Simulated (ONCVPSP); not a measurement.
# Nickel: generating and testing an ONCV potential

Task: generate the file, and judge it by its errors in other configurations, its logarithmic derivatives, its ghosts and its cutoff.

The numbers are computed with ONCVPSP 4.0.1 (PBE, scalar-relativistic, spin-unpolarised reference atom).

### 1 The design

Typed settings, in words:

```json
{
 "element": "nickel (Ni, Z = 28)",
 "type": "optimised norm-conserving Vanderbilt (ONCV)",
 "frozen core": "[Ar]",
 "valence charge": "10",
 "reference configuration": "3d8 4s1 (charge +1)",
 "partial waves": "4s: rc 1.90 bohr, ncon 4, nbas 9, qcut 4 1/bohr, 2 projectors, debl 3.1 Ha; p scattering state at 0.3 Ha: rc 1.70 bohr, ncon 4, nbas 8, qcut 4 1/bohr, 2 projectors, debl 3.5 Ha; 3d: rc 1.05 bohr, ncon 4, nbas 9, qcut 11.8 1/bohr, local",
 "local potential": "the d channel",
 "core correction": "Teter function fitted to the true core (icmod 2), fcfact 0.65"
}
```

The nodes and maxima of the atom's own shells, from an earlier all-electron run, set the scale for the radii.

All-electron outer shells of the reference configuration (PBE, scalar-relativistic, ld1.x):

| shell | level (eV) | outermost node (bohr) | outermost maximum (bohr) |
| --- | --- | --- | --- |
| 3p | -80.51 | 0.27 | 0.65 |
| 3d | -17.92 | – | 0.63 |
| 4s | -13.18 | 0.92 | 2.13 |
| 4p | -7.58 | 0.99 | 2.70 |

### 2 The generation run

The input, Ni.dat:

```
# ATOM AND REFERENCE CONFIGURATION
# atsym  z   nc   nv     iexc    psfile
  Ni 28.00    5    2        4      upf
#
#   n    l    f
    1    0    2.00
    2    0    2.00
    2    1    6.00
    3    0    2.00
    3    1    6.00
    3    2    8.00
    4    0    1.00
#
# PSEUDOPOTENTIAL AND OPTIMIZATION
# lmax
    2
#
#   l,   rc,      ep,       ncon, nbas, qcut
    0    1.90    0.00    4    9    4.00
    1    1.70    0.30    4    8    4.00
    2    1.05    0.00    4    9   11.80
#
# LOCAL POTENTIAL
# lloc, lpopt,  rc(5),   dvloc0
    2    5    1.05    0.00
#
# VANDERBILT-KLEINMAN-BYLANDER PROJECTORs
# l, nproj, debl
    0    2    3.10
    1    2    3.50
    2    0    1.30
#
# MODEL CORE CHARGE
# icmod, fcfact, rcfact
    2    0.65    1.05
#
# LOG DERIVATIVE ANALYSIS
# epsh1, epsh2, depsh
   -2.00    5.00    0.02
#
# OUTPUT GRID
# rlmax, drl
    6.00    0.01
#
# TEST CONFIGURATIONS
# ncnf
    4
# nvcnf
#   n    l    f
    2
    3    2    8.00
    4    0    2.00
#
    2
    3    2    8.00
    4    0    0.00
#
    2
    3    2    7.00
    4    0    0.00
#
    3
    3    2    8.00
    4    0    0.00
    4    1    2.00
#
```

Command:

```console
$ oncvpsp.x < Ni.dat > Ni.out
```

Output in Ni.out (without the consistency checks and plot data):

```text
ONCVPSP  (Optimized Norm-Conservinng Vanderbilt PSeudopotential)
scalar-relativistic version 4.0.1

#   n    l    f        energy (Ha)
    1    0    2.00    -3.0212971E+02
    2    0    2.00    -3.6411059E+01
    2    1    6.00    -3.1371530E+01
    3    0    2.00    -4.4161002E+00
    3    1    6.00    -2.9587233E+00
    3    2    8.00    -6.5871516E-01
    4    0    1.00    -4.8450941E-01

Reference configufation results
  iterations    27
  all-electron total energy (Ha)   -1.52019455D+03

Begin loop to  construct optimized pseudo wave functions
and semi-local pseudopoentials for all angular momenta

   Wellstate for l =  0  n =  6
     eigenvalue =   2.6155
     asymptotic potential =   3.1155
     half-point radius =  3.3578

Calculating optimized projector #   1

 for l=   0

    Fraction of norm inside rc  0.258458
    Optimizing pswf for qcut=   3.99 a_B^-1,  ecut=   7.96 Ha
    Residual kinetic energy error=  4.28D-05 Ha

    Energy error per electron        Cutoff
         Ha          eV             Ha
         0.01000     0.27211        3.83
         0.00100     0.02721        5.80
         0.00010     0.00272        7.35
         0.00001     0.00027       13.26

Calculating optimized projector #   2

 for l=   0

    Fraction of norm inside rc  0.102873
    Optimizing pswf for qcut=   3.99 a_B^-1,  ecut=   7.96 Ha
    Residual kinetic energy error=  2.69D-03 Ha

    Energy error per electron        Cutoff
         Ha          eV             Ha
         0.01000     0.27211        7.01
         0.00100     0.02721       11.81
         0.00010     0.00272       77.88
         0.00001     0.00027       90.40

   Wellstate for l =  1  n =  5
     eigenvalue =   0.3000
     asymptotic potential =   0.8000
     half-point radius =  5.5279

   Wellstate for l =  1  n =  6
     eigenvalue =   3.8000
     asymptotic potential =   4.3000
     half-point radius =  3.0070

Calculating optimized projector #   1

 for l=   1

    Fraction of norm inside rc  0.080914
    Optimizing pswf for qcut=   4.00 a_B^-1,  ecut=   8.00 Ha
    Residual kinetic energy error=  8.74D-04 Ha

    Energy error per electron        Cutoff
         Ha          eV             Ha
         0.01000     0.27211        1.81
         0.00100     0.02721        6.78
         0.00010     0.00272       63.87
         0.00001     0.00027       76.36

Calculating optimized projector #   2

 for l=   1

    Fraction of norm inside rc  0.105070
    Optimizing pswf for qcut=   4.00 a_B^-1,  ecut=   8.00 Ha
    Residual kinetic energy error=  8.44D-02 Ha

    Energy error per electron        Cutoff
         Ha          eV             Ha
         0.01000     0.27211       66.89
         0.00100     0.02721       92.82
         0.00010     0.00272      118.21
         0.00001     0.00027      171.63

Calculating optimized projector #   1

 for l=   2

    Fraction of norm inside rc  0.642752
    Optimizing pswf for qcut=  11.79 a_B^-1,  ecut=  69.55 Ha
    Residual kinetic energy error=  8.30D-04 Ha

    Energy error per electron        Cutoff
         Ha          eV             Ha
         0.01000     0.27211       57.63
         0.00100     0.02721       68.84
         0.00010     0.00272      251.07
         0.00001     0.00027      300.69

Construct Vanderbilt / Kleinmman-Bylander projectors

B matrix Hermiticity error, ll=   0
   1   2   -1.4651E-04

  Orthonormal projector coefficients  1.1446E+01  8.3905E-01

B matrix Hermiticity error, ll=   1
   1   2    1.3189E-04

  Orthonormal projector coefficients  1.9672E+01  3.1293E+00

Model core correction analysis
  based on d2Exc/dn_idn_j

d2excae - all-electron derivatives

   -2.718470D-02   -8.575417D-03
   -8.573042D-03   -4.275356D-02

d2excps - pseudofunction derivatives with no core correction

   -4.700725D-02   -9.453864D-03
   -9.449351D-03   -4.587957D-02

rms 2nd derivative error    1.005292E-02

amplitude prefactor, scale prefactor
    6.7435    1.2918

d2excps - pseudofunction derivatives with core correction

   -3.283056D-02   -8.523308D-03
   -8.520161D-03   -4.378898D-02

rms 2nd derivative error    2.870251E-03

Pseudoatom total energy  -38.068687

Diagnostic tests using Vanderbilt-Kleinman-Bylander pseudopotentials
  1 or more projectors used as specified by nproj input data

   l    rcore       rmatch      e in        delta e   norm test  slope test

   0   1.9006610   1.9583692  -0.4845094  -0.0000007   1.0000215   1.0000082
   0   1.9006610   1.9583692   2.6154906   0.0000063   1.0002673   1.0002673

   1   1.7066364   1.7584536   0.3000000   0.0000111   0.9999269   0.9999269
   1   1.7066364   1.7584536   3.8000000   0.0000005   1.0002098   1.0002098

   2   1.0512465   1.0831647  -0.6587152  -0.0000026   1.0000008   1.0000102

 Testing for bound ghosts
   n   l    E NL Schr. Eq   E Basis Diag.   E Cutoff

       0                      -11.018732     95.90  WARNING - GHOST(-)
   1   0       -0.484510       -0.476625     95.90

   2   1       -0.280240       -0.223979    103.02

 Testing for highly-localized positive-energy ghosts
       l    <radius>/rc     E Basis Diag.   E Cutoff

       0        0.847984        5.519162     95.90  WARNING - GHOST(+)

       1        0.388040        1.175316    103.02  WARNING - GHOST(+)

Test configuration 0

   n   l     f        eae           eps        diff
   1   0  2.0000 -302.12970706
   2   0  2.0000  -36.41105929
   2   1  6.0000  -31.37153017
   3   0  2.0000   -4.41610021
   3   1  6.0000   -2.95872329
   3   2  8.0000   -0.65871516   -0.65871779   -2.63D-06
   4   0  1.0000   -0.48450941   -0.48451006   -6.55D-07

    Total energies and differences
      AE_ref= -1.52019455D+03  AE_tst= -1.52019455D+03  dif=  0.00D+00
      PS_ref= -3.80686873D+01  PS_tst= -3.80686873D+01  dif= -4.97D-14
      PSP excitation error=  4.97D-14

Test configuration 1

   n   l     f        eae           eps        diff
   1   0  2.0000 -301.79302479
   2   0  2.0000  -36.08165790
   2   1  6.0000  -31.04152425
   3   0  2.0000   -4.08135507
   3   1  6.0000   -2.62346029
   3   2  8.0000   -0.32611809   -0.32856415   -2.45D-03
   4   0  2.0000   -0.20737762   -0.20719389    1.84D-04

    Total energies and differences
      AE_ref= -1.52019455D+03  AE_tst= -1.52053716D+03  dif= -3.43D-01
      PS_ref= -3.80686873D+01  PS_tst= -3.84112461D+01  dif= -3.43D-01
      PSP excitation error= -5.24D-05

Test configuration 2

   n   l     f        eae           eps        diff
   1   0  2.0000 -302.52322818
   2   0  2.0000  -36.79354193
   2   1  6.0000  -31.75492161
   3   0  2.0000   -4.80484065
   3   1  6.0000   -3.34774717
   3   2  8.0000   -1.04241554   -1.03888835    3.53D-03

    Total energies and differences
      AE_ref= -1.52019455D+03  AE_tst= -1.51955692D+03  dif=  6.38D-01
      PS_ref= -3.80686873D+01  PS_tst= -3.74309809D+01  dif=  6.38D-01
      PSP excitation error= -7.55D-05

Test configuration 3

   n   l     f        eae           eps        diff
   1   0  2.0000 -303.27509033
   2   0  2.0000  -37.56643301
   2   1  6.0000  -32.52586860
   3   0  2.0000   -5.53382286
   3   1  6.0000   -4.06840434
   3   2  7.0000   -1.72953876   -1.74562717   -1.61D-02

    Total energies and differences
      AE_ref= -1.52019455D+03  AE_tst= -1.51818005D+03  dif=  2.01D+00
      PS_ref= -3.80686873D+01  PS_tst= -3.60492708D+01  dif=  2.02D+00
      PSP excitation error= -4.91D-03

Test configuration 4

   n   l     f        eae           eps        diff
   1   0  2.0000 -301.92839174
   2   0  2.0000  -36.20926496
   2   1  6.0000  -31.16957158
   3   0  2.0000   -4.21639397
   3   1  6.0000   -2.75883772
   3   2  8.0000   -0.45732459   -0.45672997    5.95D-04
   4   1  2.0000   -0.10355296   -0.10427236   -7.19D-04

    Total energies and differences
      AE_ref= -1.52019455D+03  AE_tst= -1.52018794D+03  dif=  6.61D-03
      PS_ref= -3.80686873D+01  PS_tst= -3.80647295D+01  dif=  3.96D-03
      PSP excitation error=  2.65D-03
```

Wall time 2.7 s (1 thread, shared host).

All-electron and pseudo partial waves u(r) = r·R(r), from the program's wave files:

```
r (bohr)    4s AE   4s PS
   0.095   0.0823  0.0009
   0.190   0.1758  0.0038
   0.285   0.0150  0.0106
   0.380  -0.1715  0.0228
   0.475  -0.2830  0.0416
   0.570  -0.3071  0.0675
   0.665  -0.2639  0.1008
   0.760  -0.1785  0.1411
   0.855  -0.0719  0.1877
   0.950   0.0414  0.2393
   1.045   0.1523  0.2943
   1.140   0.2552  0.3511
   1.235   0.3474  0.4077
   1.330   0.4277  0.4623
   1.425   0.4957  0.5135
   1.520   0.5520  0.5597
   1.615   0.5973  0.5998
   1.710   0.6325  0.6330
   1.805   0.6586  0.6586
   1.900   0.6765  0.6765
   1.995   0.6873  0.6873
   2.090   0.6919  0.6919
   2.185   0.6910  0.6910
   2.280   0.6855  0.6855
   2.375   0.6761  0.6761
   2.470   0.6634  0.6633
```

Densities times 4π (e/bohr³); a dash where the program caps the true core:

```csv
r (bohr),pseudo valence,true core,model core
0.095,0.2778,–,32.72
0.285,11.92,–,28.81
0.475,29,47.37,22.26
0.665,21.69,28.17,14.99
0.855,9.767,12.52,8.7
1.045,4.791,4.77,4.267
1.235,2.576,1.716,1.715
1.425,1.454,0.6054,0.5348
1.615,0.8672,0.2132,0.1157
1.805,0.5434,0.07525,0.0125
1.995,0.354,0.02676,3.064e-05
2.185,0.2371,0.009596,0.0006566
2.375,0.162,0.003465,0.0004376
```

### 3 The configuration tests of the same run

Excitation and ionisation energies from 3d8 4s1, with the error of the potential.

```csv
valence configuration,charge,ΔE all-electron (eV),error AE − PS (meV)
3d8 4s2,0,-9.323,-1.4
3d8 4s0,+2,17.351,-2.1
3d7 4s0,+3,54.818,-134
3d8 4s0 4p2,0,0.180,+72
```

### 4 Does it scatter like the atom?

Taken from the files of the generation run. The phase is arctan(r·R′/R) of the radial function R, unwrapped, with energies in Ha. A pole is an energy at which the radial function vanishes at the test radius. The pseudo phase is shifted by a multiple of π to meet the all-electron one at the reference energy. Levels narrower than the energy grid can be missing from the poles. The last column is the largest difference on the grid between −0.5 and +0.5 Ha.

| channel | radius (bohr) | reference (Ha) | poles AE | poles PS | window around the reference with phases within 0.05 rad (Ha) | largest difference near zero (rad) |
| --- | --- | --- | --- | --- | --- | --- |
| s | 1.92 | -0.48 | 1.98 | 1.98 | below 4.1 | 0.001 |
| p | 1.73 | 0.30 | 3.97 | 1.16, 3.97 | -1.2 to 1.0 | 0.026 |
| d | 1.06 | -0.66 | 1.25 | 1.50 | -1.9 to 2.1 | 0.012 |

Phases (rad) along the scan:

| E (Ha) | p AE | p PS | s AE | s PS |
| --- | --- | --- | --- | --- |
| -1.98 | 1.238 | 1.157 | 1.064 | 1.057 |
| -1.62 | 1.163 | 1.099 | 0.927 | 0.921 |
| -1.26 | 1.069 | 1.018 | 0.679 | 0.674 |
| -0.90 | 0.938 | 0.895 | 0.202 | 0.200 |
| -0.54 | 0.730 | 0.696 | -0.468 | -0.468 |
| -0.18 | 0.380 | 0.362 | -0.943 | -0.944 |
| 0.18 | -0.139 | -0.141 | -1.191 | -1.192 |
| 0.54 | -0.639 | -0.644 | -1.330 | -1.331 |
| 0.90 | -0.962 | -0.996 | -1.419 | -1.420 |
| 1.26 | -1.153 | -4.150 | -1.481 | -1.482 |
| 1.62 | -1.273 | -4.393 | -1.530 | -1.530 |
| 1.98 | -1.354 | -4.487 | -1.571 | -1.571 |
| 2.34 | -1.413 | -4.551 | -1.608 | -1.608 |
| 2.70 | -1.459 | -4.599 | -1.645 | -1.645 |
| 3.06 | -1.497 | -4.638 | -1.684 | -1.684 |
| 3.42 | -1.528 | -4.670 | -1.730 | -1.733 |
| 3.78 | -1.556 | -4.698 | -1.789 | -1.802 |
| 4.14 | -1.583 | -4.724 | -1.875 | -1.928 |
| 4.50 | -1.608 | -4.750 | -2.023 | -2.288 |
| 4.86 | -1.634 | -4.775 | -2.333 | -3.780 |

### 5 Convergence and ghost test

Read off the output, the cutoffs (Ha) at which the residual kinetic energy of the hardest occupied pseudo-wave falls to 1 and 0.1 mHa per electron: 69 Ha and 251 Ha.

The program's own ghost test: GHOST(-) flagged for s at -299.8 eV; GHOST(+) flagged for s at 150.2 eV, p at 32.0 eV.

Cutoff (Ha) at which the first wave of each channel reaches a given error (Ha per electron):

| error | s | p | d |
| --- | --- | --- | --- |
| 1.0e-02 | 3.8 | 1.8 | 57.6 |
| 3.2e-03 | 4.9 | 4.0 | 63.1 |
| 1.0e-03 | 5.8 | 6.8 | 68.8 |
| 3.2e-04 | 6.6 | 40.1 | 125.3 |
| 1.0e-04 | 7.4 | 63.9 | 251.1 |
| 3.2e-05 | 8.8 | 70.1 | 278.8 |
| 1.0e-05 | 13.3 | 76.4 | 300.7 |

### 6 Results

```
                                                quantity                    value
  cutoffs for 1 and 0.1 mHa per electron, occupied waves         69 Ha and 251 Ha
                                            bound ghosts          s at -299.83 eV
                                          GHOST(+) flags  s at 150 eV, p at 32 eV
                            largest test error (AE − PS)    -134 meV, for 3d7 4s0
largest phase difference near zero energy, channels read                0.026 rad
 rms error of d²Exc/dn², without and with the model core       10.05 and 2.87 mHa
```

**Reading.** It has a bound ghost (s), a state that the atom doesn't have, and that rules the file out. By total energies transferability is fair for so large an energy: the largest error is 134 meV on 54.8 eV, for 3d7 4s0. That test lies far up in energy; among those under 40 eV, nearer to bonding, the largest error is 72 meV. It counts as very hard, with 69 Ha needed at the looser tolerance. The tighter tolerance needs 251 Ha, and converged work needs a cutoff nearer that. At the looser tolerance the 3d wave is the slowest; 4s needs 6 Ha. Near zero energy the phases of the channels with partial waves agree within 0.026 rad. The program also flags highly localised states, GHOST(+) (s, p). All of this concerns the isolated atom, not yet a solid.
